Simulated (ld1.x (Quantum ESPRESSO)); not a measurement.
# Pseudopotential generation for astatine: TM, PBEsol

Aim: build the potential from the settings below, then test how well it stands in for the atom: other configurations, scattering, ghost states and the plane-wave cutoff that it needs.

Program: ld1.x (Quantum ESPRESSO) 7.5. Reference atom: PBEsol, scalar-relativistic, spherical and spin-unpolarised. All values are calculated.

### Step 1. The atom and the settings

The settings as typed:

* element: astatine (At, Z = 85)
* type: norm-conserving Troullier–Martins (Kleinman–Bylander form)
* frozen core: [Xe] 4f14
* valence charge: 17
* reference configuration: 5d10 6s2 6p5
* partial waves: 6p (bound): rc 1.60 bohr; 5d (bound): rc 1.80 bohr; 6s (bound): rc 1.60 bohr
* local potential: the s channel
* core correction: Bessel-smoothed model core, default radius (core density twice the valence density)

An earlier all-electron run gives the scale for the radii.

All-electron outer shells of the reference configuration (PBEsol, scalar-relativistic, ld1.x):

```json
{"shell": "5s", "level (eV)": "-186.52", "outermost node (bohr)": "0.43", "outermost maximum (bohr)": "0.74"}
{"shell": "5p", "level (eV)": "-116.78", "outermost node (bohr)": "0.46", "outermost maximum (bohr)": "0.81"}
{"shell": "5d", "level (eV)": "-39.60", "outermost node (bohr)": "0.49", "outermost maximum (bohr)": "0.97"}
{"shell": "6s", "level (eV)": "-19.43", "outermost node (bohr)": "0.93", "outermost maximum (bohr)": "1.70"}
{"shell": "6p", "level (eV)": "-6.69", "outermost node (bohr)": "1.07", "outermost maximum (bohr)": "2.16"}
```

### Step 2. Generating the potential

At.in reads:

```
 &input
   title='At', zed=85., rel=1, dft='PBESOL', iswitch=3,
   config='[Xe] 4f14 5d10 6s2 6p5',
   nld=3, rlderiv=1.95, eminld=-5.0, emaxld=5.0, deld=0.02
 /
 &inputp
   pseudotype=2, tm=.true., lloc=0,
   nlcc=.true., new_core_ps=.true.,
   file_pseudopw='At.UPF', file_wfcaegen='ae.wfc', file_wfcncgen='nc.wfc', file_beta='beta', file_chi='chi'
 /
3
6P  2  1   5.00   0.00  1.60  1.60  0.0
5D  3  2  10.00   0.00  1.80  1.80  0.0
6S  1  0   2.00   0.00  1.60  1.60  0.0
 &test
   configts(1)='5d10 6s2 6p5'
 /
```

Launch:

```bash
$ ld1.x < At.in > At.out
```

Output in At.out (without the banner and most projector matrices):

```text
     Program LD1 v.7.5
     --------------------------- All-electron run ----------------------------

     At
     scalar relativistic calculation

     atomic number is 85.00
     dft =PBESOL   lsd =0 sic =0 latt =0  beta=0.20 tr2=1.0E-14
     Exchange-correlation= PBESOL
                           (   1   4  10   8   0   0   0)
     mesh =1285 r(mesh) = 100.21809 a.u. xmin = -7.00 dx = 0.01250
     1 Ry =  13.60569312 eV, c = 137.03599908

     n l     nl                  e(Ry)          e(Ha)          e(eV)
     1 0     1S 1( 2.00)     -7049.4427     -3524.7214    -95912.5543
     2 0     2S 1( 2.00)     -1278.0013      -639.0006    -17388.0934
     2 1     2P 1( 6.00)     -1086.6830      -543.3415    -14785.0760
     3 0     3S 1( 2.00)      -311.8023      -155.9012     -4242.2871
     3 1     3P 1( 6.00)      -257.5486      -128.7743     -3504.1267
     4 0     4S 1( 2.00)       -73.4093       -36.7046      -998.7842
     4 1     4P 1( 6.00)       -55.6473       -27.8237      -757.1203
     3 2     3D 1(10.00)      -204.8245      -102.4123     -2786.7799
     5 0     5S 1( 2.00)       -13.7091        -6.8546      -186.5224
     5 1     5P 1( 6.00)        -8.5830        -4.2915      -116.7780
     4 2     4D 1(10.00)       -35.9031       -17.9515      -488.4862
     4 3     4F 1(14.00)       -14.2974        -7.1487      -194.5256
     5 2     5D 1(10.00)        -2.9104        -1.4552       -39.5984
     6 0     6S 1( 2.00)        -1.4284        -0.7142       -19.4349
     6 1     6P 1( 5.00)        -0.4919        -0.2459        -6.6926

     final scf error:  9.3E-16 reached in  26 iterations

     Etot =  -45723.986014 Ry,  -22861.993007 Ha, -622106.522073 eV

     Ekin =   52269.747778 Ry,   26134.873889 Ha,  711166.147889 eV
     Encl = -114619.253969 Ry,  -57309.626984 Ha,-1559474.395487 eV
     Eh   =   17435.968351 Ry,    8717.984175 Ha,  237228.434682 eV
     Exc  =    -810.448175 Ry,    -405.224087 Ha,  -11026.709157 eV

     normalization and overlap integrals

     s(1S/1S) =  1.000000  <r> =   0.0153  <r2> =    0.0003  r(max) =   0.0093
     s(2S/2S) =  1.000000  <r> =   0.0643  <r2> =    0.0049  r(max) =   0.0541
     s(2P/2P) =  1.000000  <r> =   0.0588  <r2> =    0.0042  r(max) =   0.0454
     s(3S/3S) =  1.000000  <r> =   0.1659  <r2> =    0.0315  r(max) =   0.1526
     s(3P/3P) =  1.000000  <r> =   0.1685  <r2> =    0.0330  r(max) =   0.1545
     s(4S/4S) =  1.000000  <r> =   0.3633  <r2> =    0.1489  r(max) =   0.3438
     s(4P/4P) =  1.000000  <r> =   0.3886  <r2> =    0.1714  r(max) =   0.3614
     s(3D/3D) =  1.000000  <r> =   0.1528  <r2> =    0.0273  r(max) =   0.1249
     s(5S/5S) =  1.000000  <r> =   0.7883  <r2> =    0.6953  r(max) =   0.7370
     s(5P/5P) =  1.000000  <r> =   0.8950  <r2> =    0.9012  r(max) =   0.8145
     s(4D/4D) =  1.000000  <r> =   0.4065  <r2> =    0.1905  r(max) =   0.3706
     s(4F/4F) =  1.000000  <r> =   0.4178  <r2> =    0.2072  r(max) =   0.3270
     s(5D/5D) =  1.000000  <r> =   1.1231  <r2> =    1.4490  r(max) =   0.9703
     s(6S/6S) =  1.000000  <r> =   1.9516  <r2> =    4.2950  r(max) =   1.7029
     s(6P/6P) =  1.000000  <r> =   2.6279  <r2> =    7.9396  r(max) =   2.1594

     ------------------------ End of All-electron run ------------------------

     --------------------- Generating NC pseudopotential ---------------------

      Generating local pot.: lloc=0, matching radius rcloc =   1.6000

      Computing core charge for nlcc:

       r > 0.78 : true rho core
      Core charge pseudized with two Bessel functions
      Integrated core pseudo-charge :  22.66

      Wfc   6P  rcut= 1.620  Using Troullier-Martins method

      Wfc   5D  rcut= 1.790  Using Troullier-Martins method

     ------------------- End of pseudopotential generation -------------------

     [... the all-electron block is printed once more ...]


     Computing logarithmic derivative in   1.94181
     Computing logarithmic derivative in   1.94181
     Computing the partial wave expansion
       no projector for channel:   0
     R is outside the sphere for l=    1 j= 0.00
     R is outside the sphere for l=    2 j= 0.00

     ---------------------- Testing the pseudopotential ----------------------

     At
     scalar relativistic calculation

     atomic number is 85.00   valence charge is 17.00
     dft =PBESOL   lsd =0 sic =0 latt =0  beta=0.20 tr2=1.0E-14
     mesh =1285 r(mesh) = 100.21809 xmin = -7.00 dx = 0.01250

     n l     nl             e AE (Ry)        e PS (Ry)    De AE-PS (Ry)
     3 2     5D   1(10.00)       -2.91043       -2.91044        0.00000
     1 0     6S   1( 2.00)       -1.42844       -1.42845        0.00001
     2 1     6P   1( 5.00)       -0.49190       -0.49188       -0.00001

     eps = 7.7E-15  iter = 19

     Etot =  -45723.986014 Ry,  -22861.993007 Ha, -622106.522073 eV
     Etotps =  -261.846826 Ry,    -130.923413 Ha,   -3562.607565 eV

     Ekin =      97.267865 Ry,      48.633933 Ha,    1323.396725 eV
     Encl =    -308.750489 Ry,    -154.375244 Ha,   -4200.764402 eV
     Ehrt =     162.223354 Ry,      81.111677 Ha,    2207.161168 eV
     Ecxc =     -96.080180 Ry,     -48.040090 Ha,   -1307.237438 eV
     (Ecc =     -68.905199 Ry,     -34.452600 Ha,    -937.502995 eV)
     Epseu=    -116.507377 Ry,     -58.253689 Ha,   -1585.163619 eV

     ---------------------- End of pseudopotential test ----------------------
```

Run time: 1.4 s. Hardware: 1 thread of Neoverse-V2, shared host. (Generation and the later configuration tests together.)

Partial waves on a coarse radial grid (AE all-electron, PS pseudo):

```csv
r (bohr),5d AE,5d PS
0.090,0.3875,0.0040
0.180,-0.0429,0.0308
0.270,-0.5170,0.0974
0.360,-0.5024,0.2104
0.450,-0.1784,0.3642
0.540,0.2237,0.5421
0.630,0.5761,0.7209
0.720,0.8327,0.8768
0.810,0.9906,0.9917
0.900,1.0654,1.0567
0.990,1.0774,1.0723
1.080,1.0462,1.0464
1.170,0.9874,0.9905
1.260,0.9129,0.9163
1.350,0.8313,0.8336
1.440,0.7483,0.7493
1.530,0.6676,0.6679
1.620,0.5914,0.5914
1.710,0.5211,0.5211
1.800,0.4571,0.4571
1.890,0.3995,0.3995
1.980,0.3481,0.3481
2.070,0.3026,0.3026
2.160,0.2625,0.2625
2.250,0.2274,0.2274
2.340,0.1966,0.1966
```

(Part 1 of 2 ends here.)
